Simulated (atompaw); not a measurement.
# A PAW (atompaw) potential for copper, from input to tests

Task: generate the file, and judge it by its logarithmic derivatives, its ghosts and its cutoff.

The numbers are computed with atompaw 4.2.0.5 (PBE, scalar-relativistic, spin-unpolarised reference atom).

## 1. The atom and the settings

Typed settings, in words:

| Item | Value |
| --- | --- |
| element | copper (Cu, Z = 29) |
| type | PAW |
| frozen core | [Ne] |
| valence charge | 19 |
| reference configuration | 3s2 3p6 3d10 4s1 4p0 |
| partial waves | 3s (bound): rc 1.10 bohr; 4s (bound): rc 1.15 bohr; 3p (bound): rc 1.15 bohr; 4p (bound, empty): rc 1.15 bohr; 3d (bound): rc 1.00 bohr; 3d channel at 3.75 Ry: rc 1.00 bohr |
| local potential | troulliermartins scheme with l = 3 at 0.5 Ry, radius 0.90 bohr |
| core correction | smooth core density matched at 0.90 bohr |
| augmentation charge | sinc compensation charge, radius 0.85 bohr; PAW radius 1.15 bohr; waves and projectors: modrrkj vanderbiltortho |

An earlier all-electron run gives the scale for the radii.

All-electron outer shells of the reference configuration (PBE, scalar-relativistic, ld1.x):

```csv
shell,level (eV),outermost node (bohr),outermost maximum (bohr)
2s,-1062.47,0.07,0.20
2p,-916.98,–,0.16
3s,-114.70,0.29,0.61
3p,-72.14,0.26,0.62
3d,-5.04,–,0.60
4s,-4.61,0.89,2.27
4p,-0.70,0.97,3.65
```

## 2. The generation run

Cu.input

```
Cu 29
GGA-PBE scalarrelativistic loggrid 1500 logderivrange -10 5 376
4 4 3 0 0 0
4 0 1
4 1 0
0 0 0
c
c
v
v
c
v
v
v
2
1.15 0.85 0.90 0.90
n
n
y
3.75
n
modrrkj vanderbiltortho sinc
3 0.5 troulliermartins
1.10
1.15
1.15
1.15
1.00
1.00
PWSCFOUT
UPFDX 0.0125d0 UPFXMIN -7.d0 UPFZMESH 29.d0
END
```

Launch:

```
$ atompaw < Cu.input > Cu.log
```

The output, the file Cu (summary file):

```text
 Completed calculations for Cu (AE)

 Exchange-correlation type: GGA, Perdew-Burke-Ernzerhof

 Radial integration grid is logarithmic 
 r0 =   2.8831811E-04 h =   8.3612251E-03   n =      1500 rmax =   8.0000000E+01

 Scalar relativistic calculation

 AEatom converged in  38 iterations
   nz     =  29.00
   delta  =       7.356348099159E-17

 All Electron Orbital energies:         
  n  l      occupancy      energy
  1  0      2.0000000E+00 -6.5054903E+02
  2  0      2.0000000E+00 -7.8090464E+01
  3  0      2.0000000E+00 -8.4306053E+00
  4  0      1.0000000E+00 -3.3883346E-01
  2  1      6.0000000E+00 -6.7396579E+01
  3  1      6.0000000E+00 -5.3024977E+00
  4  1      0.0000000E+00 -5.1232740E-02
  3  2      1.0000000E+01 -3.7034877E-01

 Total energy
   Total                    :    -3309.69835494030622

 ---
 Completed calculations for Cu (SC)

 Exchange-correlation type: GGA, Perdew-Burke-Ernzerhof

 Radial integration grid is logarithmic 
 r0 =   2.8831811E-04 h =   8.3612251E-03   n =      1500 rmax =   8.0000000E+01

 Scalar relativistic calculation

 SCatom converged in   1 iterations
   nz     =  29.00
   delta  =       6.677474238336E-17

 Valence Electron Orbital energies:         
  n  l      occupancy      energy
   3  0      2.0000000E+00 -8.4306053E+00
   4  0      1.0000000E+00 -3.3883346E-01
   3  1      6.0000000E+00 -5.3024977E+00
   4  1      0.0000000E+00 -5.1232740E-02
   3  2      1.0000000E+01 -3.7034877E-01

 Total energy
   Total                    :    -3309.69835494210110
   Valence                  :     -486.61144221567326

 PAW parameters: 
       lmax =            2
         rc =    1.1533135702163577     
        irc =          993
   rc_shape =   0.85346329527474707     
    rc_vloc =   0.90492341555526423     
    rc_core =   0.90492341555526423     
   Vloc: Norm-conserving Troullier-Martins with l= 3;e=   5.0000E-01
   Projector type: modified RKKJ projectors + Vanderbilt ortho.
   Sinc^2 compensation charge shape zeroed at   8.5346E-01

 Number of basis functions     6
 No.   n  nodes  l      Energy         Cp coeff         Occ
  1    3    2    0   -0.8430605E+01 -0.3563820E+01  0.2000000E+01
  2    4    3    0   -0.3388335E+00 -0.6462878E+02  0.1000000E+01
  3    3    1    1   -0.5302498E+01 -0.3171622E+01  0.6000000E+01
  4    4    2    1   -0.5123274E-01 -0.2188133E+03  0.0000000E+00
  5    3    0    2   -0.3703488E+00  0.2289301E+01  0.1000000E+02
  6  999    1    2    0.3750000E+01  0.1535043E-02  0.0000000E+00

 Eigenvalues of overlap operator (in the basis of projectors):
    1        1.06896605E-02
    2        8.91062661E-01
    3        2.48804104E+00
    4        6.17710811E+00
    5        3.59635180E+02
    6        5.28776279E+03

 Orbital leakage outside PAW augmentation regions
   orb  is_core?  %out_of_sphere
   1 0    T           0.00
   2 0    T           0.00
   3 0    F           6.64
   4 0    F          97.24
   2 1    T           0.00
   3 1    F          10.28
   4 1    F          99.31
   3 2    F          31.77

 Summary of PAW energies
   Total valence energy     :   -486.61164141300071
   Smooth energy            :    230.21384036803724
   One center               :   -716.82548178103798
   Smooth kinetic           :    127.81767423269635
   Vloc energy              :    -23.44862656251586
   Smooth exch-corr         :    -26.08086642209602
   One-center xc            :   -108.98636773830455
```

Run time: 4.7 s. Hardware: 1 thread of Intel Xeon 6975P-C, shared host.

Partial waves on a coarse radial grid (AE all-electron, PS pseudo):

```
r (bohr)    4p AE    4p PS    4s AE    4s PS
   0.044  -0.0327   0.0013   0.0643   0.0421
   0.088  -0.0672   0.0051  -0.0586   0.0832
   0.133  -0.0744   0.0113  -0.1406   0.1230
   0.177  -0.0576   0.0194  -0.1472   0.1589
   0.221  -0.0271   0.0290  -0.1010   0.1907
   0.265   0.0086   0.0396  -0.0283   0.2178
   0.310   0.0440   0.0509   0.0523   0.2398
   0.354   0.0739   0.0617   0.1238   0.2554
   0.398   0.0976   0.0718   0.1811   0.2647
   0.442   0.1144   0.0805   0.2215   0.2675
   0.487   0.1247   0.0875   0.2452   0.2637
   0.531   0.1287   0.0920   0.2525   0.2535
   0.575   0.1275   0.0939   0.2463   0.2373
   0.619   0.1219   0.0931   0.2289   0.2154
   0.663   0.1128   0.0895   0.2027   0.1884
   0.708   0.1007   0.0829   0.1690   0.1563
   0.752   0.0867   0.0739   0.1313   0.1210
   0.796   0.0711   0.0624   0.0904   0.0829
   0.840   0.0544   0.0490   0.0475   0.0425
   0.885   0.0366   0.0336   0.0028  -0.0002
   0.929   0.0188   0.0172  -0.0410  -0.0425
   0.973   0.0007   0.0001  -0.0842  -0.0849
   1.017  -0.0173  -0.0176  -0.1264  -0.1267
   1.062  -0.0357  -0.0357  -0.1681  -0.1681
   1.106  -0.0533  -0.0533  -0.2072  -0.2072
   1.150  -0.0707  -0.0707  -0.2444  -0.2444
```

## 3. Does it scatter like the atom?

Taken from the files of the generation run. The phase is arctan(r·u′/u) with u = r·R, unwrapped, with energies in Ry. A pole is an energy at which the radial function vanishes at the test radius. The pseudo phase is shifted by a multiple of π to meet the all-electron one at the reference energy. Levels narrower than the energy grid can be missing from the poles. The last column is the largest difference on the grid between −1 and +1 Ry.

| channel | radius (bohr) | reference (Ry) | poles AE | poles PS | window around the reference with phases within 0.05 rad (Ry) | largest difference near zero (rad) |
| --- | --- | --- | --- | --- | --- | --- |
| s | 1.15 | -0.34 | -6.50 | -6.50 | the whole range | 0.000 |
| p | 1.15 | -0.05 | -3.05 | -3.05 | the whole range | 0.000 |
| d | 1.15 | -0.37 | 2.29 | none | -0.4 to -0.3 | 0.273 |

Phases (rad) along the scan:

```
E (Ry)    d AE    d PS    s AE    s PS
-10.00   1.293   1.252   0.311   0.311
 -9.52   1.285   1.240  -0.277  -0.277
 -9.04   1.276   1.227  -0.829  -0.829
 -8.56   1.267   1.211  -1.151  -1.151
 -8.08   1.257   1.194  -1.329  -1.329
 -7.60   1.245   1.175  -1.436  -1.436
 -7.12   1.232   1.152  -1.507  -1.507
 -6.64   1.218   1.126  -1.558  -1.558
 -6.16   1.200   1.095  -1.597  -1.598
 -5.68   1.181   1.058  -1.629  -1.629
 -5.20   1.157   1.012  -1.655  -1.655
 -4.72   1.128   0.957  -1.677  -1.677
 -4.24   1.093   0.886  -1.697  -1.697
 -3.76   1.047   0.795  -1.715  -1.715
 -3.28   0.987   0.675  -1.732  -1.732
 -2.80   0.902   0.516  -1.748  -1.748
 -2.32   0.776   0.307  -1.763  -1.763
 -1.84   0.576   0.048  -1.778  -1.778
 -1.36   0.247  -0.239  -1.793  -1.793
 -0.88  -0.237  -0.511  -1.808  -1.808
 -0.40  -0.723  -0.736  -1.824  -1.824
  0.08  -1.055  -0.910  -1.840  -1.840
  0.56  -1.257  -1.041  -1.857  -1.857
  1.04  -1.386  -1.140  -1.875  -1.875
  1.52  -1.474  -1.217  -1.895  -1.895
  2.00  -1.539  -1.277  -1.916  -1.916
  2.48  -1.589  -1.326  -1.939  -1.939
  2.96  -1.630  -1.365  -1.964  -1.964
  3.44  -1.665  -1.399  -1.993  -1.993
  3.92  -1.697  -1.427  -2.025  -2.025
  4.40  -1.725  -1.451  -2.061  -2.062
  4.88  -1.752  -1.472  -2.104  -2.105
```

## 4. Plane-wave convergence, by spherical Bessel functions

This step uses the generator's waves and projectors in a separate script. Basis: spherical Bessel functions vanishing at 20 bohr, q² up to the cutoff; potential fixed at the reference.

All-electron valence levels (Ry): 3s -8.4306, 4s -0.3388, 3p -5.3025, 4p -0.0512, 3d -0.3703. The lowest levels of each channel (Ry) by cutoff; the last column sums, over occupied levels, occupation times the distance from the level at 400 Ry. A positive value at high cutoff is not a bound level.

```
cutoff (Ry)     s #1     s #2     p #1     p #2     d #1    f #1  Σ f·Δε (mRy)
          8  -6.4435  -0.2162  -1.4784   0.0004   0.0627  0.1119       31372.8
         18  -8.1582  -0.3172  -3.9189  -0.0287   0.0624  0.1119       13195.4
         30  -8.4096  -0.3370  -5.0780  -0.0459   0.0604  0.1119        5699.0
         50  -8.4292  -0.3388  -5.2983  -0.0510  -0.2468  0.1119        1264.5
         80  -8.4305  -0.3388  -5.3014  -0.0511  -0.3617  0.1119          94.0
        120  -8.4306  -0.3388  -5.3023  -0.0511  -0.3691  0.1119          13.4
        140  -8.4306  -0.3388  -5.3024  -0.0511  -0.3697  0.1119           7.6
        180  -8.4306  -0.3388  -5.3025  -0.0511  -0.3702  0.1119           2.1
        230  -8.4306  -0.3388  -5.3025  -0.0511  -0.3703  0.1119           1.0
        300  -8.4306  -0.3388  -5.3025  -0.0511  -0.3703  0.1119           0.3
        400  -8.4306  -0.3388  -5.3025  -0.0511  -0.3704  0.1119           0.0
```

The sum stays within 10 mRy from 140 Ry and within 1 mRy from 230 Ry. The sum leaves out empty levels, which can need more. Ghost test: no level below the all-electron spectrum of its channel (s, p, d, f tested).

## 5. Results

```
                                                quantity                                       value
               cutoffs for 10 and 1 mRy, occupied levels                           140 Ry and 230 Ry
                                            bound ghosts                                  none found
largest phase difference near zero energy, channels read                                   0.273 rad
         lowest eigenvalue of the overlap (Bessel basis)                                   0.040 (d)
        share of valence orbitals outside the PAW sphere  3s 7 %, 4s 97 %, 3p 10 %, 4p 99 %, 3d 32 %
                                                UPF file                                     written
```

**Reading.** By its cutoff, 140 Ry for the looser tolerance, it is very hard. The slowest occupied level is 3d: taken alone it needs 140 Ry to come within 1 mRy, against 90 Ry for 3p. No bound ghost shows below the valence levels. Near zero energy the largest phase difference among the channels read is 0.27 rad, in the d channel (at the energies tabulated). All of this concerns the isolated atom, not yet a solid.
